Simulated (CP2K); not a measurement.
**BGeNH6 (SMILES B[NH][GeH3]): BLYP-D3(BJ)/DZVP-MOLOPT-SR-GTH (core potential)**

What is the vertical ionisation energy of BGeNH6 at BLYP-D3(BJ)/DZVP-MOLOPT-SR-GTH (core potential)? 

The results are computed with CP2K 2026.2.

**1. The system as given**

BGeNH6 has 9 atoms, charge 0, and is taken as a singlet. SMILES: `B[NH][GeH3]`. The coordinates come from a PBE0-D4/def2-TZVP relaxation.

Bond lengths: B1–N2 1.392 Å, N2–Ge3 1.854 Å, B1–H4 1.199 Å, B1–H5 1.199 Å, N2–H6 1.010 Å, Ge3–H7 1.538 Å, Ge3–H8 1.530 Å, Ge3–H9 1.538 Å. Some angles: B1–N2–Ge3 126.2°, B1–N2–H6 117.9°, Ge3–N2–H6 115.9°, N2–B1–H4 119.2°, N2–B1–H5 119.6°, N2–Ge3–H7 109.1°, N2–Ge3–H8 106.5°, N2–Ge3–H9 109.1°, H4–B1–H5 121.2°, H7–Ge3–H8 111.5°.

**2. The energy at BLYP-D3(BJ)/DZVP-MOLOPT-SR-GTH (core potential)**

qs.inp

```
&FORCE_EVAL
    METHOD QS
    &DFT
        BASIS_SET_FILE_NAME BASIS_MOLOPT
        POTENTIAL_FILE_NAME GTH_POTENTIALS
        &QS
            METHOD GPW
            EPS_DEFAULT 1.0E-10
        &END
        &MGRID
            CUTOFF 400
            REL_CUTOFF 50
            NGRIDS 4
        &END
        &POISSON
            PERIODIC NONE
            POISSON_SOLVER MULTIPOLE
        &END
        &SCF
            SCF_GUESS ATOMIC
            EPS_SCF 1.0E-06
            MAX_SCF 150
            ADDED_MOS 5
            &DIAGONALIZATION
                ALGORITHM STANDARD
            &END
            &MIXING
                METHOD BROYDEN_MIXING
                ALPHA 0.3
                NBUFFER 8
            &END
        &END
        &XC
            &XC_FUNCTIONAL BLYP
            &END
            &VDW_POTENTIAL
                POTENTIAL_TYPE PAIR_POTENTIAL
                &PAIR_POTENTIAL
                    TYPE DFTD3(BJ)
                    PARAMETER_FILE_NAME dftd3.dat
                    REFERENCE_FUNCTIONAL BLYP
                    R_CUTOFF 15
                &END
            &END
        &END
        &PRINT
            &MOMENTS
                PERIODIC F
                REFERENCE COM
                MAX_MOMENT 1
            &END
            &MO ON
                ENERGIES T
                OCCUPATION_NUMBERS T
                NDIGITS 6
                &EACH
                    QS_SCF 0
                &END
                ADD_LAST NUMERIC
            &END
            &HIRSHFELD OFF
            &END
        &END
    &END
    &SUBSYS
        &CELL
            ABC 10.5 10.7 11
            PERIODIC NONE
        &END
        &COORD
            SCALED T
            B    0.37140476   0.57603738   0.36424091
            N    0.45242381   0.58142056   0.46425909
            Ge   0.51799524   0.44604673   0.54874091
            H    0.33865238   0.47601869   0.32623182
            H    0.33568095   0.67113084   0.31770455
            H    0.47882381   0.66658879   0.49473182
            H    0.66431905   0.45040187   0.54313182
            H    0.46558571   0.32886916   0.48674091
            H    0.47533810   0.45402804   0.68229545
        &END
        &KIND B
            BASIS_SET DZVP-MOLOPT-SR-GTH-q3
            POTENTIAL GTH-BLYP-q3
        &END
        &KIND N
            BASIS_SET DZVP-MOLOPT-SR-GTH-q5
            POTENTIAL GTH-BLYP-q5
        &END
        &KIND Ge
            BASIS_SET DZVP-MOLOPT-SR-GTH-q4
            POTENTIAL GTH-BLYP-q4
        &END
        &KIND H
            BASIS_SET DZVP-MOLOPT-SR-GTH-q1
            POTENTIAL GTH-BLYP-q1
        &END
    &END
&END

&GLOBAL
    PROJECT_NAME qs
    RUN_TYPE ENERGY
    PRINT_LEVEL MEDIUM
&END
```

Started as:

```console
$ OMP_NUM_THREADS=1 cp2k.psmp qs.inp > qs.out
```

The program printed:

```text
CP2K| version string:                                       CP2K version 2026.2
[...]
 GLOBAL| Method name                                                        CP2K
[...]
 GLOBAL| Run type                                                         ENERGY
[...]
 DFT| Spin restricted Kohn-Sham (RKS) calculation                            RKS
 DFT| Multiplicity                                                             1
[...]
 DFT| Charge                                                                   0
[...]
 FUNCTIONAL| BECKE88:
 FUNCTIONAL| LYP:
[...]
 QS| Method:                                                                 GPW
[...]
 QS| Density cutoff [a.u.]:                                                200.0
[...]
 QS| Relative density cutoff [a.u.]:                                        25.0
[...]
                             - Atoms:                                          9
[...]
                             - Spherical basis functions:                     69
[...]
 Number of electrons:                                                         18
[...]
     1 NoMix/Diag. 0.30E+00    2.2     1.18101695       -19.3045755301 -1.93E+01
[...]
    17 Broy./Diag. 0.30E+00    3.2     0.00000096       -20.1889699097 -5.48E-06
  *** SCF run converged in    17 steps ***
[...]
  Overlap energy of the core charge distribution:               0.00000705029589
  Self energy of the core charge distribution:                -47.73945953498566
  Core Hamiltonian energy:                                     14.47034693709341
  Hartree energy:                                              19.94416888448965
  Exchange-correlation energy:                                 -6.85218478843385
  Dispersion energy:                                           -0.01184845812355
  Total energy:                                               -20.18896990966413
[...]
                     Mulliken Population Analysis
 #  Atom  Element  Kind  Atomic population                           Net charge
       1     B        1          3.254451                             -0.254451
       2     N        2          5.311653                             -0.311653
       3     Ge       3          3.814851                              0.185149
       4     H        4          0.947761                              0.052239
       5     H        4          0.942482                              0.057518
       6     H        4          0.889356                              0.110644
       7     H        4          0.947126                              0.052874
       8     H        4          0.945117                              0.054883
       9     H        4          0.947204                              0.052796
 # Total charge                             18.000000                 -0.000000
[...]
  Dipole moment [Debye]
    X=  0.1231262E+01 Y= -0.1711577E+00 Z=  0.1594136E+01  Total=      2.0215269
 ENERGY| Total FORCE_EVAL ( QS ) energy [hartree]            -20.188969909664131
[...]
```

Wall time 53 s (1 thread of Intel Xeon at 2.70GHz, shared host); peak memory 1.7 GiB.

**3. The doublet cation at the same level**

qs.inp

```
&GLOBAL
  PROJECT qs
  RUN_TYPE ENERGY
  PRINT_LEVEL MEDIUM
&END

&FORCE_EVAL
  METHOD QUICKSTEP
  &DFT
    BASIS_SET_FILE_NAME BASIS_MOLOPT
    POTENTIAL_FILE_NAME GTH_POTENTIALS
    CHARGE 1
    MULTIPLICITY 2
    SPIN_POLARIZED T
    &QS
      METHOD GPW
      EPS_DEFAULT 1.0E-10
    &END
    &MGRID
      CUTOFF 400
      REL_CUTOFF 50
      NGRIDS 4
    &END
    &POISSON
      PERIODIC NONE
      POISSON_SOLVER MULTIPOLE
    &END
    &SCF
      SCF_GUESS ATOMIC
      EPS_SCF 1.0E-05
      MAX_SCF 40
      &OT
        MINIMIZER DIIS
        PRECONDITIONER FULL_ALL
      &END
      &OUTER_SCF
        EPS_SCF 1.0E-05
        MAX_SCF 2
      &END
    &END
    &XC
      &XC_FUNCTIONAL BLYP
      &END
      &VDW_POTENTIAL
        POTENTIAL_TYPE PAIR_POTENTIAL
        &PAIR_POTENTIAL
          TYPE DFTD3(BJ)
          PARAMETER_FILE_NAME dftd3.dat
          REFERENCE_FUNCTIONAL BLYP
          R_CUTOFF 15
        &END
      &END
    &END
    &PRINT
      &MOMENTS
        PERIODIC F
        REFERENCE COM
        MAX_MOMENT 1
      &END
      &MO_CUBES
        NLUMO 2
        NHOMO -1
        WRITE_CUBE F
      &END
      &HIRSHFELD OFF
      &END
    &END
  &END
  &SUBSYS
    &CELL
      ABC 10.5 10.7 11
      PERIODIC NONE
    &END
    &COORD
      B     -0.874000     0.629500    -1.162900
      N     -0.023300     0.687100    -0.062700
      Ge     0.665200    -0.761400     0.866600
      H     -1.217900    -0.440700    -1.581000
      H     -1.249100     1.647000    -1.674800
      H      0.253900     1.598400     0.272500
      H      2.201600    -0.714800     0.804900
      H      0.114900    -2.015200     0.184600
      H      0.217300    -0.676000     2.335700
    &END
    &TOPOLOGY
      &CENTER_COORDINATES
      &END
    &END
    &KIND B
      BASIS_SET DZVP-MOLOPT-SR-GTH-q3
      POTENTIAL GTH-BLYP-q3
    &END
    &KIND N
      BASIS_SET DZVP-MOLOPT-SR-GTH-q5
      POTENTIAL GTH-BLYP-q5
    &END
    &KIND Ge
      BASIS_SET DZVP-MOLOPT-SR-GTH-q4
      POTENTIAL GTH-BLYP-q4
    &END
    &KIND H
      BASIS_SET DZVP-MOLOPT-SR-GTH-q1
      POTENTIAL GTH-BLYP-q1
    &END
  &END
&END
```

Started as:

```console
$ OMP_NUM_THREADS=1 cp2k.psmp qs.inp > qs.out
```

The program printed:

```text
CP2K| version string:                                       CP2K version 2026.2
[...]
 GLOBAL| Method name                                                        CP2K
[...]
 GLOBAL| Run type                                                         ENERGY
[...]
 DFT| Spin unrestricted (spin-polarized) Kohn-Sham calculation               UKS
 DFT| Multiplicity                                                             2
[...]
 DFT| Charge                                                                   1
[...]
 FUNCTIONAL| BECKE88:
 FUNCTIONAL| LYP:
[...]
 QS| Method:                                                                 GPW
[...]
 QS| Density cutoff [a.u.]:                                                200.0
[...]
 QS| Relative density cutoff [a.u.]:                                        25.0
[...]
                             - Atoms:                                          9
[...]
                             - Spherical basis functions:                     69
[...]
 Number of electrons:                                                          9
[...]
     1 OT DIIS     0.15E+00    4.3     0.17365871       -16.6103356490 -1.66E+01
[...]
    16 OT DIIS     0.15E+00    5.6     0.00000890       -19.8276413199 -4.80E-07
  *** SCF run converged in    16 steps ***
[...]
  Overlap energy of the core charge distribution:               0.00000705029504
  Self energy of the core charge distribution:                -47.73945953498566
  Core Hamiltonian energy:                                     14.20631280300273
  Hartree energy:                                              20.26540722825846
  Exchange-correlation energy:                                 -6.54806040840923
  Dispersion energy:                                           -0.01184845810455
  Total energy:                                               -19.82764131994321
[...]
                     Mulliken Population Analysis
 #  Atom  Element  Kind  Atomic population (alpha,beta) Net charge  Spin moment
       1     B        1         1.530582     1.466813     0.002605     0.063769
       2     N        2         2.857062     2.251684    -0.108746     0.605377
       3     Ge       3         1.773909     1.749542     0.476549     0.024367
       4     H        4         0.472848     0.450267     0.076885     0.022581
       5     H        4         0.471648     0.443866     0.084486     0.027781
       6     H        4         0.412568     0.422294     0.165138    -0.009726
       7     H        4         0.502315     0.392723     0.104961     0.109592
       8     H        4         0.455318     0.461478     0.083205    -0.006160
       9     H        4         0.523751     0.361332     0.114918     0.162419
 # Total charge and spin        9.000000     8.000000     1.000000     1.000000
[...]
  Dipole moment [Debye]
    X= -0.2729082E+00 Y=  0.1946737E+01 Z= -0.1347958E+00  Total=      1.9703892
[...]
 HOMO - LUMO gap [eV] :    0.140046
 ENERGY| Total FORCE_EVAL ( QS ) energy [hartree]            -19.827641319943211
[...]
```

Wall time 5 min (1 thread of Intel Xeon at 2.70GHz, shared host); peak memory 1.3 GiB.

**4. Outcome**

Level: BLYP-D3(BJ)/DZVP-MOLOPT-SR-GTH (core potential).

| quantity | value |
| --- | --- |
| singlet BGeNH6: total energy | -20.18897 Eh |
| singlet BGeNH6: dipole moment | 2.02 D |
| singlet BGeNH6: HOMO energy | -6.63 eV |
| singlet BGeNH6: LUMO energy | -0.38 eV |
| singlet BGeNH6: HOMO–LUMO gap | 6.25 eV |
| singlet BGeNH6: dispersion energy | -31.11 kJ/mol |
| doublet cation: total energy | -19.82764 Eh |
| doublet cation: HOMO energy (highest over α and β) | -13.09 eV |
| doublet cation: LUMO energy (lowest over α and β) | -12.95 eV |
| doublet cation: dispersion energy | -31.11 kJ/mol |
| doublet cation: ⟨S²⟩ | 0.758 |
| vertical ionisation energy (to the doublet cation) | 9.832 eV |

What this shows: The vertical ionisation energy comes to 9.83 eV (227 kcal/mol). The negative HOMO energy of the first species, 6.63 eV, lies 3.20 eV below that difference.
